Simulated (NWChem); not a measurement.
A series in which one site is exchanged, each optimised at PBE0/def2-SVP with NWChem, gas phase unless a solvent is named. Some are not confirmed as minima by frequencies. def2 effective core potentials on Y, Sb, La, Bi; no spin-orbit coupling.

A: [Cl][Sb]([CH3])[Cl] (CH$_{3}$Cl$_{2}$Sb; site = Sb)
B: [CH3][Y]([Cl])[Cl] (CH3Cl2Y; site = Y)
C: [CH3][La]([Cl])[Cl] (CH₃Cl₂La; site = La)
D: [Cl][Bi]([Cl])[CH3] (CH3BiCl2; site = Bi)

```tsv
quantity	A	B	C	D
dipole (D), PBE0/def2-SVP	3.26	1.59	5.05	?
orbital gap (eV), PBE0/def2-SVP	6.05	4.82	4.53	?
static polarisability, PBE0/def2-SVPD (bohr³)	83.8	80.4	90.9	?
lowest singlet excitation, PBE0/def2-SVPD, TDA (eV)	4.77	3.40	3.26	?
```

Question: Complete the blanks.

Answer: 
- dipole (D), PBE0/def2-SVP, D: 4.17
- orbital gap (eV), PBE0/def2-SVP, D: 5.75
- static polarisability, PBE0/def2-SVPD (bohr³), D: 89.1
- lowest singlet excitation, PBE0/def2-SVPD, TDA (eV), D: 4.39
